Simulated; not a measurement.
# Sn3Se2: one candidate structure, part 3 of 3

Aim: relax Sn3Se2 from this start, anti-A-type sesquioxide type (P-3m1, No. 164), and see where it ends.

DFT PBE, scalar-relativistic, plane waves, PAW. The steps go on from the part before.

**4. The relaxation**

File input.yaml:

```yaml
crystal:
  lattice:
    - [3.9978388687, 0.0, 0.0]
    - [-1.9989194344, 3.4622300206, 0.0]
    - [0.0, 0.0, 9.9181089529]
  atoms:
    - { symbol: Sn, position: [0.0, 0.0, 0.0] }
    - { symbol: Sn, position: [0.3333333333, 0.6666666667, 0.6182749119] }
    - { symbol: Sn, position: [0.6666666667, 0.3333333333, 0.3817250881] }
    - { symbol: Se, position: [0.3333333333, 0.6666666667, 0.1933045188] }
    - { symbol: Se, position: [0.6666666667, 0.3333333333, 0.8066954812] }
basis:
  ecutwfc: 420
kpoints:
  mp_grid: { grid: [12, 12, 4] }
hamiltonian:
  xc: pbe
scf:
  occupations: { method: gaussian, width: 0.1 }
output:
  forces: true
  stress: true
  eigenvalues: true
  write_density: true
  write_potential: true
  elf: true
  volumetric_format: npy
relax:
  adjacent_minimum: "off"
  f_tol: 0.01
  max_steps: 80
  cell: { stress_tol: 0.05 }
```

Run with:

```bash
> dft run input.yaml --threads 1 --pin off --max-ram 2560MiB --backend cpu --events-out ev --progress --plain --runs-dir out
```

What it wrote:

```text
Warning: RAYON_NUM_THREADS=1 ignored (pool sized by the plan → 1); use --threads N
Engine: dft, x86_64-unknown-linux-gnu
Pseudopotentials: kind: paw
Pseudopotential: Sn, paw, valence charge 14, recommended cutoff 420 eV (normal), Sn.paw
Pseudopotential: Se, paw, valence charge 16, recommended cutoff 420 eV (normal), Se.paw
Functional definition: PBE
  parameter kappa = 0.804
  parameter beta = 0.06672455060314922
  exchange = pbe_x(kappa = kappa, mu = beta*pi^2/3)
  correlation = pbe_c(beta = beta)
Crystal: 5 atoms, lattice volume = 137.281 Å³
Basis set: ecut = 420 eV, 2685 PW (Γ), exchange–correlation on 54×54×144 points (8 copies of the dense FFT grid, shifted against one another)
Bands: 45, of which v1, the nominal top of the filled ones, is band 37 counted from 1 (36 counted from 0)
Symmetry: 12 space group operations
Space group: P-3m1 (ITA 164), of the structure as read, at distance tolerance 5.2e-5 Å
k-points: 69 of 576
Non-local potential: Sn, projectors of the file, l = 0: 2, l = 1: 2, l = 2: 2, l = 3: 2
Non-local potential: Se, projectors of the file, l = 0: 2, l = 1: 2, l = 2: 3, l = 3: 1
PAW form: soft (Blöchl's): semilocal exchange-correlation on the pseudo side does not see the compensation charge
PAW one-centre angular grid: Sn, 590 points (default); XC on 64 Gauss nodes
PAW one-centre angular grid: Se, 590 points (default); XC on 64 Gauss nodes
Initial density: superposition of atomic densities (neutral atoms: chi_scale 0, normalization atom), corrected by the library's trained network
Initial wavefunctions: pseudopotential atomic-orbital guess
Functional: x = pbe(κ = 0.804, μ = 0.2195149727645171), c = pbe(β = 0.06672455060314922)
SCF iter   1: F=—  HF=-29011.842427 eV  |F-HF|=—  |Δ(HF+E_count)|=         —  Δρ=1.52e-3  dr2=2.23e-2  ethr=1.77e-3  ⟨swp⟩=7.7  Hψ=12520  notcnv=0  defer=3
preconditioner: auto → Kerker (q_TF=auto, 2.461 Å⁻¹)  [metal: Δε(μ)=0.044 eV  Ē_g=17.368 eV  σ=0.100 eV  W_gap=0.24  n_scr=36 (ndim 8)  ℏωp=23.3 eV  f_vac=0.002  D(μ)=2.16/eV (n_scr^D=4)]
SCF iter   2: F=—  HF=-29011.839668 eV  |F-HF|=—  |Δ(HF+E_count)|=   2.76e-3  Δρ=1.01e-3  dr2=1.20e-2  ethr=3.02e-5  ⟨swp⟩=1.3  Hψ=3687  notcnv=0  defer=3
SCF iter   3: F=—  HF=-29011.838971 eV  |F-HF|=—  |Δ(HF+E_count)|=   6.97e-4  Δρ=5.23e-4  dr2=1.47e-3  ethr=1.62e-5  ⟨swp⟩=2.5  Hψ=4710  notcnv=0  defer=3
SCF iter   4: F=—  HF=-29011.838627 eV  |F-HF|=—  |Δ(HF+E_count)|=   3.44e-4  Δρ=3.12e-4  dr2=1.37e-4  ethr=1.98e-6  ⟨swp⟩=2.6  Hψ=5510  notcnv=0  defer=3
SCF iter   5: F=—  HF=-29011.838600 eV  |F-HF|=—  |Δ(HF+E_count)|=   2.73e-5  Δρ=9.89e-5  dr2=3.87e-5  ethr=1.85e-7  ⟨swp⟩=2.0  Hψ=4808  notcnv=0  defer=3
SCF iter   6: F=—  HF=-29011.838615 eV  |F-HF|=—  |Δ(HF+E_count)|=   1.52e-5  Δρ=6.94e-5  dr2=8.34e-6  ethr=5.23e-8  ⟨swp⟩=2.0  Hψ=5494  notcnv=0  defer=3
SCF iter   7: F=—  HF=-29011.838613 eV  |F-HF|=—  |Δ(HF+E_count)|=   1.38e-6  Δρ=1.40e-5  dr2=5.50e-7  ethr=1.13e-8  ⟨swp⟩=2.0  Hψ=5505  notcnv=0  defer=3
SCF iter   8: F=-29011.838613 eV  HF=-29011.838613 eV  |F-HF|=1.86e-10  |Δ(HF+E_count)|=   1.56e-7  Δρ=4.00e-6  dr2=3.31e-8  ethr=1.35e-10  ⟨swp⟩=14.0  Hψ=23528  notcnv=0
SCF 1 converged in 8 iterations: F = -29011.838613 eV  dr2 = 3.31e-8
relax step   1: F+E_penalty+E_count = -29011.83861344 eV  Δ(F+E_penalty+E_count) = +0.000e0 eV  max|allowed force component| = 3.277e-2 eV/Å  Δτ_max = 0.0000 Å  P = +0.357 GPa  Ω = 137.281 Å³  (8 SCF iters, dr2 threshold 1.00e-7 eV, accepted)
Crystal: 5 atoms, lattice volume = 138.848 Å³
Basis set: ecut = 420 eV, 2721 PW (Γ), exchange–correlation on 54×54×144 points (8 copies of the dense FFT grid, shifted against one another)
Initial density: handed on by an earlier stage of this run
Initial wavefunctions: those handed on with the density
iter 1 solved again at ethr=1.07e-5 eV; its pass at ethr=3.10e-3 eV (dr2=7.91e-3 eV) is discarded
SCF iter   1: F=—  HF=-29011.840953 eV  |F-HF|=—  |Δ(HF+E_count)|=         —  Δρ=7.64e-4  dr2=7.65e-3  ethr=1.07e-5  ⟨swp⟩=2.0  Hψ=15036  notcnv=0
preconditioner: auto → Kerker (q_TF=auto, 2.457 Å⁻¹)  [metal: Δε(μ)=0.035 eV  Ē_g=17.332 eV  σ=0.100 eV  W_gap=0.19  n_scr=36 (ndim 8)  ℏωp=23.2 eV  f_vac=0.002  D(μ)=2.29/eV (n_scr^D=4)]
SCF iter   2: F=—  HF=-29011.840414 eV  |F-HF|=—  |Δ(HF+E_count)|=   5.39e-4  Δρ=4.17e-4  dr2=3.40e-3  ethr=1.03e-5  ⟨swp⟩=1.0  Hψ=3105  notcnv=0
SCF iter   3: F=—  HF=-29011.840052 eV  |F-HF|=—  |Δ(HF+E_count)|=   3.62e-4  Δρ=1.45e-4  dr2=3.35e-4  ethr=4.60e-6  ⟨swp⟩=1.4  Hψ=3138  notcnv=0
SCF iter   4: F=—  HF=-29011.840018 eV  |F-HF|=—  |Δ(HF+E_count)|=   3.37e-5  Δρ=1.04e-4  dr2=5.09e-5  ethr=4.53e-7  ⟨swp⟩=2.1  Hψ=5431  notcnv=0
SCF iter   5: F=—  HF=-29011.840011 eV  |F-HF|=—  |Δ(HF+E_count)|=   7.50e-6  Δρ=3.86e-5  dr2=3.66e-6  ethr=6.88e-8  ⟨swp⟩=2.1  Hψ=3839  notcnv=0
SCF iter   6: F=—  HF=-29011.840011 eV  |F-HF|=—  |Δ(HF+E_count)|=   4.51e-7  Δρ=1.60e-5  dr2=5.61e-7  ethr=4.95e-9  ⟨swp⟩=2.1  Hψ=5585  notcnv=0
SCF iter   7: F=-29011.840012 eV  HF=-29011.840012 eV  |F-HF|=6.58e-9  |Δ(HF+E_count)|=   1.60e-7  Δρ=4.12e-6  dr2=3.89e-8  ethr=6.21e-10  ⟨swp⟩=10.4  Hψ=23575  notcnv=0
SCF 2 converged in 7 iterations: F = -29011.840012 eV  dr2 = 3.89e-8
relax step   2: F+E_penalty+E_count = -29011.84001153 eV  Δ(F+E_penalty+E_count) = -1.398e-3 eV  max|allowed force component| = 2.307e-2 eV/Å  Δτ_max = 0.0079 Å  P = -0.126 GPa  Ω = 138.848 Å³  energy of the carried Pulay correction = -2.403e-4 eV  (7 SCF iters, dr2 threshold 4.60e-7 eV, accepted)
Crystal: 5 atoms, lattice volume = 138.548 Å³
iter 1 solved again at ethr=1.24e-7 eV; its pass at ethr=3.10e-3 eV (dr2=9.17e-5 eV) is discarded
SCF iter   1: F=—  HF=-29011.840318 eV  |F-HF|=—  |Δ(HF+E_count)|=         —  Δρ=1.08e-4  dr2=6.53e-5  ethr=1.24e-7  ⟨swp⟩=2.9  Hψ=13887  notcnv=0
preconditioner: auto → Kerker (q_TF=auto, 2.458 Å⁻¹)  [metal: Δε(μ)=0.030 eV  Ē_g=17.344 eV  σ=0.100 eV  W_gap=0.16  n_scr=36 (ndim 8)  ℏωp=23.2 eV  f_vac=0.001  D(μ)=2.27/eV (n_scr^D=4)]
SCF iter   2: F=—  HF=-29011.840327 eV  |F-HF|=—  |Δ(HF+E_count)|=   8.71e-6  Δρ=5.86e-5  dr2=2.64e-5  ethr=8.83e-8  ⟨swp⟩=1.0  Hψ=3105  notcnv=0
SCF iter   3: F=—  HF=-29011.840321 eV  |F-HF|=—  |Δ(HF+E_count)|=   5.36e-6  Δρ=1.67e-5  dr2=2.63e-6  ethr=3.56e-8  ⟨swp⟩=1.7  Hψ=3177  notcnv=0
SCF iter   4: F=—  HF=-29011.840321 eV  |F-HF|=—  |Δ(HF+E_count)|=   2.92e-7  Δρ=1.04e-5  dr2=4.70e-7  ethr=3.55e-9  ⟨swp⟩=2.1  Hψ=5619  notcnv=0
SCF iter   5: F=—  HF=-29011.840321 eV  |F-HF|=—  |Δ(HF+E_count)|=   7.94e-8  Δρ=4.47e-6  dr2=7.25e-8  ethr=6.35e-10  ⟨swp⟩=2.0  Hψ=5634  notcnv=0
SCF iter   6: F=-29011.840321 eV  HF=-29011.840321 eV  |F-HF|=6.51e-10  |Δ(HF+E_count)|=   3.46e-9  Δρ=1.63e-6  dr2=6.47e-9  ethr=6.85e-11  ⟨swp⟩=8.0  Hψ=17166  notcnv=0
SCF 3 converged in 6 iterations: F = -29011.840321 eV  dr2 = 6.47e-9
relax step   3: F+E_penalty+E_count = -29011.84032102 eV  Δ(F+E_penalty+E_count) = -3.095e-4 eV  max|allowed force component| = 9.091e-3 eV/Å  Δτ_max = 0.0026 Å  P = -0.020 GPa  Ω = 138.548 Å³  energy of the carried Pulay correction = -1.945e-4 eV  (6 SCF iters, dr2 threshold 5.07e-8 eV, accepted)
[... 13 lines left out ...]
relax step   4: F+E_penalty+E_count = -29011.84050028 eV  Δ(F+E_penalty+E_count) = -1.793e-4 eV  max|allowed force component| = 5.096e-3 eV/Å  Δτ_max = 0.0020 Å  P = +0.025 GPa  Ω = 138.377 Å³  energy of the carried Pulay correction = -1.684e-4 eV  (9 SCF iters, accepted)
[... 8 lines left out ...]
relax step   5: F+E_penalty+E_count = -29011.84067896 eV  Δ(F+E_penalty+E_count) = -1.787e-4 eV  max|allowed force component| = 5.089e-3 eV/Å  Δτ_max = 0.0000 Å  P = +0.025 GPa  Ω = 138.377 Å³  stress off target by 5.03e-2 GPa  SCF on the basis re-selected at this cell (its energy is not comparable with the rows above)  (4 SCF iters)
[... 12 lines left out ...]
relax step   6: F+E_penalty+E_count = -29011.84072104 eV  Δ(F+E_penalty+E_count) = -4.208e-5 eV  max|allowed force component| = 8.814e-4 eV/Å  Δτ_max = 0.0024 Å  P = -0.001 GPa  Ω = 138.443 Å³  energy of the carried Pulay correction = -1.143e-5 eV  (7 SCF iters, dr2 threshold 6.34e-9 eV, accepted)
iter 1 solved again at ethr=1.85e-7 eV; its pass at ethr=3.10e-3 eV (dr2=1.37e-4 eV) is discarded
SCF iter   1: F=—  HF=-29011.840562 eV  |F-HF|=—  |Δ(HF+E_count)|=         —  Δρ=9.46e-5  dr2=2.59e-7  ethr=1.85e-7  ⟨swp⟩=3.0  Hψ=19336  notcnv=0
preconditioner: auto → Kerker (q_TF=auto, 2.458 Å⁻¹)  [metal: Δε(μ)=0.022 eV  Ē_g=17.346 eV  σ=0.100 eV  W_gap=0.12  n_scr=36 (ndim 8)  ℏωp=23.2 eV  f_vac=0.001  D(μ)=2.35/eV (n_scr^D=4)]
SCF iter   2: F=—  HF=-29011.840689 eV  |F-HF|=—  |Δ(HF+E_count)|=   1.27e-4  Δρ=4.79e-5  dr2=6.66e-8  ethr=3.49e-10  ⟨swp⟩=2.3  Hψ=5654  notcnv=0
SCF iter   3: F=—  HF=-29011.840732 eV  |F-HF|=—  |Δ(HF+E_count)|=   4.28e-5  Δρ=1.14e-6  dr2=8.91e-10  ethr=9.00e-11  ⟨swp⟩=1.9  Hψ=3421  notcnv=0
SCF iter   4: F=—  HF=-29011.840732 eV  |F-HF|=—  |Δ(HF+E_count)|=   9.49e-9  Δρ=3.19e-7  dr2=2.24e-10  ethr=1.20e-12  ⟨swp⟩=2.0  Hψ=5664  notcnv=0
SCF iter   5: F=—  HF=-29011.840732 eV  |F-HF|=—  |Δ(HF+E_count)|=  5.09e-11  Δρ=1.55e-7  dr2=1.06e-10  ethr=1.00e-12  ⟨swp⟩=1.0  Hψ=3105  notcnv=0
SCF iter   6: F=-29011.840732 eV  HF=-29011.840732 eV  |F-HF|=2.18e-11  |Δ(HF+E_count)|=  2.91e-11  Δρ=8.79e-8  dr2=3.32e-11  ethr=1.00e-12  ⟨swp⟩=5.0  Hψ=14455  notcnv=0
SCF 7 converged in 6 iterations: F = -29011.840732 eV  dr2 = 3.32e-11
relax step   7: F+E_penalty+E_count = -29011.84073200 eV  Δ(F+E_penalty+E_count) = -1.096e-5 eV  max|allowed force component| = 8.718e-4 eV/Å  Δτ_max = 0.0000 Å  P = -0.001 GPa  Ω = 138.443 Å³  stress off target by 4.88e-3 GPa  SCF on the basis re-selected at this cell (its energy is not comparable with the rows above)  (6 SCF iters)
basis re-selected at this cell: Δ(F+E_penalty+E_count) = -1.096e-5 eV, ΔP = +0.000 GPa vs the last step (what re-selecting the basis moved, of the pressure what is left beyond the Pulay correction that the steps carried, after the strain that the cell walked since its last selection, with what the two solves' SCF thresholds leave and, on support functions, any second-order correction that the steps lacked; it is no measure of the basis error at this ecutwfc). This SCF's stress stands 4.88e-3 GPa from its target on what of the cell is left free (relax.cell.stress_tol is 5.00e-2 GPa) and its largest allowed force component is 8.72e-4 eV/Å (relax.f_tol is 1.00e-2 eV/Å): within both
SCF converged after 6 iterations
Free energy (F): -29011.840732 eV
Harris-Foulkes:  -29011.840732 eV  (|F-HF|=2.18e-11)
Internal energy: -29011.828975 eV  (E = F + TS)
E sigma→0 (E₀):  -29011.834853 eV
Entropy (-TS):   -0.011757 eV (-2.351 meV/atom)
Fermi energy:    9.433112 eV
--- Per-component energies (eV) ---
  E_band       = -1051.963782
  E_kinetic    = 791.003038
  E_local      = -7705.752728  (includes V_loc(G=0)·N_el)
  E_nonlocal   = -1289.106476
  E_hartree    = 4126.396256
  E_xc         = -1356.709108
  E_vxc        = -484.339909  (∫ρ·V_xc dr)
  E_paw        = -16224.379611  (= ΣΔE_a)
  E_vpaw       = -616.558936  (= ΣTr[D̂ρ^β])
  E_aug_tail   = -0.001187  (compensation charges beyond the density's cutoff)
  E_ewald      = -7353.279159
  E_smearing   = -0.011757  (= −TS)
  E_closure    = -0.000000  (closes the sum)
  Σ components = -29011.840732   (vs F -29011.840732, Δ=0.00e0)
--- Forces (eV/Å), atoms counted from 1 ---
  atom   1  Sn     0.00000000     0.00000000     0.00000000
  atom   2  Sn     0.00000000    -0.00000000     0.00019503
  atom   3  Sn    -0.00000000     0.00000000    -0.00019503
  atom   4  Se     0.00000000     0.00000000    -0.00087181
  atom   5  Se     0.00000000    -0.00000000     0.00087181
  max |Σ_I F_I| component: 2.35e-18 eV/Å
--- Stress (GPa, compression-positive) ---
       -0.003380       0.000000      -0.000000
        0.000000      -0.003380       0.000000
       -0.000000       0.000000       0.004883
  P = ⅓ Tr σ = -0.0006 GPa (-0.006 kbar)
--- Band table (eV; the first three rows and the last of 69) ---
  k-point 0: bands = ["-38.6623", "-38.6622", "-38.6531", "-38.6531", "-38.6531", "-38.6531", "-38.6230", "-38.6230", "-38.6230", "-38.6230", "-12.3824", "-12.3824", "-12.3562", "-12.3532", "-12.3532", "-12.3462", "-12.3407", "-12.3407", "-12.3305", "-12.3305", "-12.3161", "-12.3146", "-12.3146", "-12.2744", "-12.2744", "-4.7145", "-4.3286", "-0.0027", "2.4427", "2.8700", "7.5250", "7.5250", "7.5924", "7.5924", "7.8022", "7.9191", "11.3104", "11.3491", "11.8049", "11.8049", "11.8771", "11.8771", "13.6123", "13.6123", "14.6188"]
  k-point 1: bands = ["-38.6623", "-38.6622", "-38.6531", "-38.6531", "-38.6531", "-38.6531", "-38.6230", "-38.6230", "-38.6230", "-38.6230", "-12.3824", "-12.3824", "-12.3564", "-12.3533", "-12.3533", "-12.3459", "-12.3405", "-12.3405", "-12.3306", "-12.3306", "-12.3161", "-12.3147", "-12.3147", "-12.2744", "-12.2744", "-4.6969", "-4.3539", "0.1629", "1.6829", "3.7055", "6.8346", "7.5026", "7.5026", "7.6181", "7.6181", "8.8313", "10.5542", "11.4761", "11.4761", "12.1547", "12.3645", "12.3645", "13.4241", "13.4241", "13.9235"]
  k-point 2: bands = ["-38.6623", "-38.6622", "-38.6531", "-38.6531", "-38.6531", "-38.6531", "-38.6230", "-38.6230", "-38.6230", "-38.6230", "-12.3823", "-12.3823", "-12.3566", "-12.3534", "-12.3534", "-12.3457", "-12.3403", "-12.3403", "-12.3306", "-12.3306", "-12.3162", "-12.3147", "-12.3147", "-12.2743", "-12.2743", "-4.6765", "-4.3820", "0.4398", "1.1479", "4.3134", "6.2196", "7.4876", "7.4876", "7.6365", "7.6365", "9.5167", "9.9408", "11.3462", "11.3462", "12.8582", "12.8582", "12.9955", "13.0333", "13.0333", "13.0806"]
  k-point 68: bands = ["-38.6621", "-38.6621", "-38.6532", "-38.6532", "-38.6532", "-38.6532", "-38.6228", "-38.6228", "-38.6228", "-38.6228", "-12.3912", "-12.3582", "-12.3582", "-12.3509", "-12.3509", "-12.3343", "-12.3339", "-12.3339", "-12.3303", "-12.3240", "-12.3240", "-12.3085", "-12.2925", "-12.2925", "-12.2774", "-3.5712", "-3.5712", "2.1519", "2.3062", "2.3062", "4.6088", "5.3234", "5.3234", "5.7357", "5.7357", "6.9712", "7.7879", "10.5527", "10.5527", "11.0636", "11.0636", "11.8002", "13.0038", "14.8559", "14.8559"]
--- Relaxed structure (5 steps of the walk, 5 accepted, 2 SCFs on fresh bases) ---
  F+E_penalty+E_count = -29011.84073200 eV   max|allowed force component| = 8.718e-4 eV/Å   (the final SCF, on the basis selected at the relaxed cell)
  cell:  # Å, volume = 138.4426 Å³
    - [3.9991833098656233, 2.887730898031793e-11, 9.950337686946918e-35]
    - [-1.9995916549578199, 3.4633943407199252, -5.021570621418175e-34]
    - [2.46854704607282e-34, -1.2959871991882306e-33, 9.99531227835006]
  atoms:
    - { symbol: Sn, position: [-2.7960511779128476e-35, 1.634039095651341e-35, 2.186308252176418e-20] }
    - { symbol: Sn, position: [0.33333333333333326, 0.6666666666666665, 0.6197355601892419] }
    - { symbol: Sn, position: [0.6666666666666666, 0.33333333333333326, 0.3802644398107577] }
    - { symbol: Se, position: [0.33333333333333326, 0.6666666666666665, 0.19396108225845798] }
    - { symbol: Se, position: [0.6666666666666666, 0.33333333333333326, 0.8060389177415419] }
```

Run time: 2.9 min. Hardware: 1 thread of Intel Xeon Platinum 8488C (Sapphire Rapids), shared host; peak memory 0.65 GiB.

The steps of the relaxation:

| step | E - E(step 1) (eV/cell) | largest force component (eV/Å) | pressure (GPa) | volume (Å³) |
| --- | --- | --- | --- | --- |
| 1 | 0.0000 | 0.0328 | 0.36 | 137.28 |
| 2 | -0.0014 | 0.0231 | -0.13 | 138.85 |
| 3 | -0.0017 | 0.0091 | -0.02 | 138.55 |
| 4 | -0.0019 | 0.0051 | 0.03 | 138.38 |
| 5 | -0.0021 | 0.0051 | 0.02 | 138.38 |
| 6 | -0.0021 | 0.0009 | 0.00 | 138.44 |
| 7 | -0.0021 | 0.0009 | 0.00 | 138.44 |

Step 1 is the start. Steps 5, 7 each repeat the geometry before them on a plane-wave basis chosen anew, so the energy can jump there without any move.

|  | before | after | change |
| --- | --- | --- | --- |
| a (Å) | 3.998 | 3.999 | 0.0 % |
| b (Å) | 3.998 | 3.999 | 0.0 % |
| c (Å) | 9.918 | 9.995 | +0.8 % |
| volume (Å³/atom) | 27.46 | 27.69 | +0.8 % |
| shortest distance (Å) | 2.970 | 2.966 | -0.1 % |
| space group (0.01 Å) | P-3m1 | P-3m1 | same |

Forces and stress were held to the start's 12 operations: a distortion of lower symmetry was not tested.

Density in a lattice plane of the grid's cell (edges 4.00 and 10.00 Å, at 0.333 of the third edge), which holds Sn and Se.

Values in e/Å³, 12 rows by 6 columns:
```
 0.14  0.13  0.14  0.25  0.38  0.25
 0.19  0.06  0.20  1.49 20.22  1.76
 0.17  0.08  0.18  0.80  4.38  0.86
 0.15  0.21  0.16  0.15  0.17  0.15
 0.15  0.24  0.16  0.08  0.06  0.08
 0.11  0.09  0.11  0.18  0.26  0.18
 0.15  0.07  0.16  1.51  8.13  1.64
 0.15  0.08  0.16  1.17  5.78  1.25
 0.17  0.23  0.18  0.14  0.17  0.14
 0.19  0.32  0.19  0.06  0.03  0.06
 0.14  0.22  0.14  0.05  0.02  0.05
 0.17  0.29  0.17  0.07  0.05  0.07
```
Columns run along the first of these edges and rows up along the second, over one cell in 6 and 12 even steps from the bottom left corner. Atoms in the plane (fractional): Sn at (0.67, 0.38), Se at (0.67, 0.81).

ELF in the same plane.

Values, 12 rows by 6 columns:
```
0.27 0.27 0.27 0.57 0.68 0.56
0.54 0.08 0.53 0.78 0.31 0.76
0.45 0.13 0.45 0.78 0.63 0.77
0.29 0.31 0.29 0.31 0.39 0.31
0.37 0.38 0.36 0.16 0.10 0.16
0.29 0.30 0.29 0.39 0.37 0.39
0.37 0.15 0.36 0.30 0.02 0.29
0.29 0.17 0.29 0.31 0.08 0.30
0.45 0.61 0.45 0.24 0.24 0.24
0.54 0.68 0.53 0.13 0.03 0.12
0.27 0.35 0.27 0.08 0.03 0.09
0.32 0.34 0.32 0.14 0.10 0.15
```
Columns run along the first of these edges and rows up along the second, over one cell in 6 and 12 even steps from the bottom left corner. Atoms in the plane (fractional): Sn at (0.67, 0.38), Se at (0.67, 0.81).

Both are smooth fields of the valence electrons: close to the nuclei they are not physical.

Maxima of ELF outside the ion cores: 0.80 in the shell around Se, 0.8 Å from Se.

**5. Variant: occupations.method methfessel_paxton, occupations.width 0.05**

File input.yaml:

```yaml
crystal:
  lattice:
    - [3.9991833099, 0.0, 0.0]
    - [-1.999591655, 3.4633943407, 0.0]
    - [0.0, 0.0, 9.9953122784]
  atoms:
    - { symbol: Sn, position: [0.0, 0.0, 0.0] }
    - { symbol: Sn, position: [0.3333333333, 0.6666666667, 0.6197355602] }
    - { symbol: Sn, position: [0.6666666667, 0.3333333333, 0.3802644398] }
    - { symbol: Se, position: [0.3333333333, 0.6666666667, 0.1939610823] }
    - { symbol: Se, position: [0.6666666667, 0.3333333333, 0.8060389177] }
basis:
  ecutwfc: 420
kpoints:
  mp_grid: { grid: [12, 12, 4] }
hamiltonian:
  xc: pbe
scf:
  occupations: { method: methfessel_paxton, width: 0.05 }
output:
  forces: true
  eigenvalues: true
  stress: true
```

Run with:

```bash
> dft run input.yaml --threads 1 --pin off --max-ram 2560MiB --backend cpu --events-out ev --progress --plain --runs-dir out
```

What it wrote, cut to the lines that bear on the results:

```text
Warning: RAYON_NUM_THREADS=1 ignored (pool sized by the plan → 1); use --threads N
[...]
Pseudopotentials: kind: paw
Pseudopotential: Sn, paw, valence charge 14, recommended cutoff 420 eV (normal), Sn.paw
Pseudopotential: Se, paw, valence charge 16, recommended cutoff 420 eV (normal), Se.paw
Functional definition: PBE
[...]
Crystal: 5 atoms, lattice volume = 138.443 Å³
[...]
  atom   2  Sn    -0.00000000    -0.00000000    -0.01353334
  atom   3  Sn    -0.00000000     0.00000000     0.01353334
  atom   4  Se     0.00000000    -0.00000000    -0.00830219
  atom   5  Se    -0.00000000     0.00000000     0.00830219
[...]
--- Stress (GPa, compression-positive) ---
       -0.003982       0.000000      -0.000000
        0.000000      -0.003982       0.000000
       -0.000000       0.000000      -0.045196
  P = ⅓ Tr σ = -0.0177 GPa (-0.177 kbar)
--- Band table (eV; the first three rows and the last of 69) ---
[...]
```

It took 18 s on 1 thread of Intel Xeon Platinum 8488C (Sapphire Rapids), shared host; peak memory 0.62 GiB.

| run | ending | energy change | pressure (GPa) | gap (eV) | force (eV/Å) | cycles | time |
| --- | --- | --- | --- | --- | --- | --- | --- |
| step 4 | converged | 0 | 0.0 | 0.00 | 0.00 | - | 2.9 min |
| variant | converged | 0.0 meV/atom (σ→0) | 0.0 | 0.00 | 0.01 | 8 | 18 s |

Changing the smearing leaves the energy as it was (0.0 meV/atom).

**6. Results**

This closing draws on all 3 parts. Changes of volume or cell count from the first structure of part 1.

Formation energies count from the elements, computed with the same settings in runs not shown here.

| quantity | value |
| --- | --- |
| cell | a = 3.999 Å, b = 3.999 Å, c = 9.995 Å, α = 90.00°, β = 90.00°, γ = 120.00° |
| space group | P-3m1 (No. 164) |
| volume | 27.69 Å³/atom |
| gap on the mesh | none (metal) |
| formation energy from the elements | -0.208 eV/atom |

What this shows: The space group stayed P-3m1, and from the first guess the volume went from 25.31 to 27.69 Å³/atom. With -0.21 eV/atom it lies under the elements, which doesn't yet make it stable against other compounds of them.
